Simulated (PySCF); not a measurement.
**C5H10FN: runs on many settings**

Which settings matter for C5H10FN (`C/C(F)=C(\C)CN`), and how do bad ones show?

Programs: PySCF 2.14.0, with density-fitted response routines of our own. Each step states its level of theory. These are calculated values for one molecule in the gas phase, unless marked as measured. Atoms count from 0, in the outputs and in this text.

## Step 1: The molecule as given

17 atoms, charge 0, multiplicity 1; geometry from: GFN2-xTB.

Bonds of the start (Å): C0–C1 1.49, C1–F2 1.37, C1–C3 1.33, C3–C4 1.50, C3–C5 1.51, C5–N6 1.46, C0–H7 1.09, C0–H8 1.09, C0–H9 1.09, C4–H10 1.09, C4–H11 1.09, C4–H12 1.09, C5–H13 1.10, C5–H14 1.10, N6–H15 1.01, N6–H16 1.02.

## Step 2: Shielding tensors: PBE0/Sadlej pVTZ

What the job is given:

```
{"job": {"kind": "nmr", "xc": "PBE0", "basis": "Sadlej pVTZ", "pop": false}, "charge": 0, "multiplicity": 1}
C      2.418551    -0.105660     0.128862
C      1.060034    -0.584840    -0.267602
F      1.075056    -1.864603    -0.744958
C     -0.088402     0.077123    -0.205688
C     -0.169043     1.478577     0.317655
C     -1.397749    -0.525779    -0.643991
N     -2.327745    -0.532389     0.482864
H      2.520035    -0.085531     1.213980
H      3.166460    -0.784222    -0.273422
H      2.602125     0.894873    -0.254610
H     -0.042403     2.192583    -0.496292
H     -1.153062     1.627032     0.754144
H      0.591543     1.673841     1.067747
H     -1.836864     0.109416    -1.421415
H     -1.224424    -1.523391    -1.073592
H     -3.227782    -0.896362     0.190293
H     -1.973327    -1.138637     1.216114
```

With the program's defaults for keys left out, this is: GIAO PBE0/Sadlej pVTZ NMR shielding, non-relativistic, gas phase.

Launch:

```sh
> OMP_NUM_THREADS=1 python probes_run.py task.json out
```

One launch serves the whole session: the jobs run in the order shown.

What it wrote:

```text
coarse grid: 13784 points
cycle   1  E = -350.7303366844  dE =  7.573e-01  |g| = 5.705e-01  |ddm| = 3.256e+01
cycle   2  E = -350.6808508589  dE =  4.949e-02  |g| = 7.693e-01  |ddm| = 6.322e+00
cycle   3  E = -350.7993064235  dE = -1.185e-01  |g| = 9.851e-02  |ddm| = 2.767e+00
cycle   4  E = -350.8013095288  dE = -2.003e-03  |g| = 4.483e-02  |ddm| = 6.905e-01
cycle   5  E = -350.8017721220  dE = -4.626e-04  |g| = 1.285e-02  |ddm| = 2.415e-01
cycle   6  E = -350.8018048348  dE = -3.271e-05  |g| = 3.982e-03  |ddm| = 8.056e-02
cycle   7  E = -350.8018084511  dE = -3.616e-06  |g| = 5.278e-04  |ddm| = 2.311e-02
final grid: 132360 points
cycle   8  E = -350.8121128596  dE = -5.537e-05  |g| = 8.473e-03  |ddm| = 1.012e+00
cycle   9  E = -350.8121049191  dE =  7.941e-06  |g| = 1.060e-02  |ddm| = 2.014e-01
cycle  10  E = -350.8121305354  dE = -2.562e-05  |g| = 1.532e-03  |ddm| = 7.239e-02
cycle  11  E = -350.8121309993  dE = -4.638e-07  |g| = 3.201e-04  |ddm| = 7.665e-03
cycle  12  E = -350.8121310178  dE = -1.859e-08  |g| = 1.547e-04  |ddm| = 2.086e-03
cycle  13  E = -350.8121310232  dE = -5.356e-09  |g| = 3.662e-05  |ddm| = 9.343e-04
cycle  14  E = -350.8121310235  dE = -3.128e-10  |g| = 7.429e-06  |ddm| = 2.606e-04
converged SCF energy = -350.8121310235

GIAO shielding tensors (ppm)
atom      isotropic    diamagn.    paramagn.     s11        s22        s33       span
  0 C      184.458     170.349      14.109    166.035    176.567    210.772     44.738
  1 C       35.693     289.112    -253.418    -48.628     71.932     83.776    132.404
  2 F      288.374     484.871    -196.496    215.143    302.616    347.364    132.221
  3 C       74.698     215.057    -140.359    -18.234     86.588    155.742    173.976
  4 C      187.950     231.882     -43.932    174.609    179.387    209.852     35.243
  5 C      152.379     270.732    -118.353    135.921    147.414    173.802     37.881
  6 N      237.414     270.426     -33.012    201.679    251.191    259.373     57.694
  7 H       29.876      24.376       5.499     26.305     28.249     35.073      8.768
  8 H       30.191      12.695      17.497     26.064     28.932     35.579      9.515
  9 H       29.963      27.084       2.879     25.933     29.389     34.567      8.634
 10 H       30.644      30.459       0.185     27.218     27.603     37.112      9.894
 11 H       29.106      31.277      -2.171     23.573     29.889     33.856     10.283
 12 H       30.600      36.940      -6.340     26.392     30.070     35.337      8.945
 13 H       29.170      31.252      -2.082     25.499     27.885     34.126      8.627
 14 H       27.254      35.394      -8.140     22.266     27.421     32.074      9.808
 15 H       31.144      33.367      -2.224     24.386     27.984     41.061     16.676
 16 H       31.980      38.604      -6.624     25.592     30.452     39.895     14.303
```

Wall time 51 s (1 thread of Arm Neoverse V1, shared host); peak memory 1 GiB.

Shifts follow as δ = σ(reference) − σ, with reference shieldings (ppm) from runs at the same level and on the same kind of geometry: ¹H TMS 32.08, ¹³C TMS 197.4, ¹⁹F CFCl3 175.2, ¹⁵N NH3 272.5. The references are single molecules in the gas phase, so shifts against H2O, NH3, PH3, H3PO4 or CFCl3 are not on the usual liquid scales and can be off by tens of ppm. Atoms listed in one row are averaged.

```
        atoms                                  environment  σ (ppm)  δ (ppm)
           C1  fully substituted alkene carbon bonded to F     35.7    161.7
           C3              fully substituted alkene carbon     74.7    122.7
           C5                  allylic sp3 CH2 bonded to N    152.4     45.0
           C0                        allylic methyl carbon    184.5     12.9
           C4                        allylic methyl carbon    187.9      9.4
     H13, H14   hydrogen on an allylic sp3 CH2 bonded to N    28.21     3.87
   H7, H8, H9         hydrogen on an allylic methyl carbon    30.01     2.07
H10, H11, H12         hydrogen on an allylic methyl carbon    30.12     1.97
     H15, H16                hydrogen on an amine nitrogen    31.56     0.52
           F2                             vinylic fluorine    288.4   -113.2
           N6                               amine nitrogen    237.4     35.1
```

Orbitals, density, ELF and potential are computed afterwards from the orbital file.

Frontier orbitals at PBE0/Sadlej pVTZ, with the share of their density that lies nearest to each atom:

```
orbital  energy (eV)                                                     lies on
   HOMO        -6.64                             C1, C3 about 33 % each; F2 10 %
   LUMO        -0.16  H15, H16 about 16 % each; H7 11 %; H10, H13 about 8 % each
```

ELF in a plane through or near 7 of the atoms.

Values, 10 rows by 14 columns:
```
0.00 0.00 0.00 0.00 0.00 0.00 0.00 0.00 0.00 0.00 0.00 0.00 0.00 0.00
0.00 0.00 0.00 0.00 0.00 0.00 0.00 0.01 0.01 0.00 0.00 0.00 0.00 0.00
0.00 0.00 0.00 0.00 0.00 0.06 0.18 0.20 0.55 0.09 0.00 0.00 0.00 0.00
0.00 0.00 0.00 0.11 0.03 0.25 0.70 0.18 0.94 0.06 0.03 0.00 0.00 0.00
0.00 0.00 0.08 0.96 0.98 0.05 0.50 0.92 0.11 0.18 0.36 0.08 0.00 0.00
0.00 0.00 0.07 0.55 0.26 0.84 0.80 0.20 0.66 0.70 0.42 0.78 0.05 0.00
0.00 0.00 0.71 1.00 0.79 0.48 0.43 0.08 0.82 0.64 0.10 0.41 0.01 0.00
0.00 0.00 0.14 0.80 0.03 0.82 0.46 0.39 0.69 0.80 0.01 0.00 0.00 0.00
0.00 0.00 0.00 0.00 0.01 0.19 0.29 0.06 0.00 0.01 0.00 0.00 0.00 0.00
0.00 0.00 0.00 0.00 0.00 0.00 0.00 0.00 0.00 0.00 0.00 0.00 0.00 0.00
```
The map spans 11.8 Å across and 9.4 Å up, centred on the molecule. Atoms in the plane (x, y in Å): C1 (-1.0, -0.8), F2 (-0.8, -2.1), C3 (0.1, 0.0), C4 (0.0, 1.5), C5 (1.5, -0.5), H8 (-3.0, -1.2), H9 (-2.7, 0.5).

On the surface of density 0.002 e/bohr³ the electrostatic potential runs from -1.30 V near N6 to 1.31 V near H15.

## Step 3: NMR shieldings: HCTH407/IGLO-II

What the job is given:

```
{"job": {"kind": "nmr", "xc": "HCTH407", "basis": "IGLO-II", "pop": false, "gauge": [2, 0, 0], "scf": {"max_cycle": 76}}, "charge": 0, "multiplicity": 1}
C      2.345994    -0.102490     0.124996
C      1.028233    -0.567295    -0.259574
F      1.042804    -1.808665    -0.722609
C     -0.085750     0.074809    -0.199517
C     -0.163972     1.434220     0.308125
C     -1.355817    -0.510006    -0.624671
N     -2.257913    -0.516417     0.468378
H      2.444434    -0.082965     1.177561
H      3.071466    -0.760695    -0.265219
H      2.524061     0.868027    -0.246972
H     -0.041131     2.126806    -0.481403
H     -1.118470     1.578221     0.731520
H      0.573797     1.623626     1.035715
H     -1.781758     0.106134    -1.378773
H     -1.187691    -1.477689    -1.041384
H     -3.130949    -0.869471     0.184584
H     -1.914127    -1.104478     1.179631
```

With the program's defaults for keys left out, this is: common gauge origin HCTH407/IGLO-II NMR shielding, non-relativistic, gas phase.

What it wrote:

```text
final grid: 132360 points
cycle   1  E = -351.0148828693  dE =  1.004e+00  |g| = 8.176e-01  |ddm| = 3.283e+00
cycle   2  E = -350.8051946337  dE =  2.097e-01  |g| = 1.276e+00  |ddm| = 1.983e+00
cycle   3  E = -351.1521054072  dE = -3.469e-01  |g| = 2.245e-01  |ddm| = 1.349e+00
cycle   4  E = -351.1627479237  dE = -1.064e-02  |g| = 9.645e-02  |ddm| = 2.785e-01
cycle   5  E = -351.1647989160  dE = -2.051e-03  |g| = 2.980e-02  |ddm| = 9.588e-02
cycle   6  E = -351.1649659085  dE = -1.670e-04  |g| = 7.887e-03  |ddm| = 2.961e-02
cycle   7  E = -351.1649786625  dE = -1.275e-05  |g| = 1.462e-03  |ddm| = 7.281e-03
cycle   8  E = -351.1649790138  dE = -3.513e-07  |g| = 5.721e-04  |ddm| = 1.692e-03
cycle   9  E = -351.1649790689  dE = -5.515e-08  |g| = 1.382e-04  |ddm| = 5.168e-04
cycle  10  E = -351.1649790727  dE = -3.775e-09  |g| = 3.218e-05  |ddm| = 1.674e-04
cycle  11  E = -351.1649790729  dE = -2.119e-10  |g| = 1.244e-05  |ddm| = 3.403e-05
converged SCF energy = -351.1649790729

GIAO shielding tensors (ppm)
atom      isotropic    diamagn.    paramagn.     s11        s22        s33       span
  0 C      192.051     435.060    -243.008    184.933    187.744    203.478     18.545
  1 C       69.920     537.547    -467.627    -14.555    107.898    116.419    130.974
  2 F      273.126     535.837    -262.711    171.618    292.466    355.296    183.678
  3 C       97.741     490.197    -392.455      3.408    108.395    181.421    178.013
  4 C      185.859     376.447    -190.588    170.397    185.105    202.077     31.680
  5 C      153.247     362.438    -209.191    132.399    158.273    169.068     36.668
  6 N      205.998     303.771     -97.773    177.480    190.588    249.926     72.446
  7 H       39.670     114.476     -74.806     32.997     37.565     48.448     15.451
  8 H       40.004     103.413     -63.409     31.566     38.795     49.651     18.085
  9 H       41.248     134.901     -93.653     36.380     40.281     47.084     10.704
 10 H       32.965      54.445     -21.481     20.089     26.878     51.927     31.838
 11 H       23.319     -53.916      77.235      7.836     15.785     46.336     38.500
 12 H       42.736     155.651    -112.914     32.470     41.980     53.759     21.290
 13 H       23.388     -44.084      67.472      7.203     11.017     51.945     44.742
 14 H       27.311      34.767      -7.456      9.104     23.441     49.388     40.283
 15 H        0.271    -303.720     303.991    -25.022    -20.131     45.966     70.988
 16 H       35.172      70.653     -35.482     14.689     25.553     65.273     50.583
```

It took 24 s on 1 thread of Arm Neoverse V1, shared host; peak memory 0.72 GiB.

A normal end doesn't make this result sound: all coordinates were scaled by 0.97; a common gauge origin replaces GIAOs, so the shieldings depend on where the origin lies. Its HOMO lies at -5.38 eV, against -6.64 eV in step 2 (PBE0/Sadlej pVTZ), a different level, so the two don't compare directly.

## Step 4: Shielding tensors: PW91/cc-pCVDZ

What the job is given:

```
{"job": {"kind": "nmr", "xc": "PW91", "basis": "cc-pCVDZ", "pop": true, "scf": {"diis": false, "max_cycle": 55}}, "charge": 0, "multiplicity": 1}
C      2.491108    -0.108830     0.132728
C      1.091835    -0.602385    -0.275630
F      1.107308    -1.920541    -0.767307
C     -0.091054     0.079437    -0.211859
C     -0.174114     1.522934     0.327185
C     -1.439681    -0.541552    -0.663311
N     -2.397577    -0.548361     0.497350
H      2.595636    -0.088097     1.250399
H      3.261454    -0.807749    -0.281625
H      2.680189     0.921719    -0.262248
H     -0.043675     2.258360    -0.511181
H     -1.187654     1.675843     0.776768
H      0.609289     1.724056     1.099779
H     -1.891970     0.112698    -1.464057
H     -1.261157    -1.569093    -1.105800
H     -3.324615    -0.923253     0.196002
H     -2.032527    -1.172796     1.252597
```

Method: PW91/cc-pCVDZ.

What it wrote:

```text
KeyError: 'Element h (Z=1) not found in basis cc-pCVDZ version 0'
```

Run time: 0.02 s. Hardware: 1 thread of Arm Neoverse V1, shared host.

**What went wrong.** The basis cc-pCVDZ has no functions for an element of the molecule, so the input was refused before any integral. Besides, the coordinates were scaled in this input. The remedy is to choose a basis that covers all elements, and undo the other change.

(Part 1 of 2 ends here.)
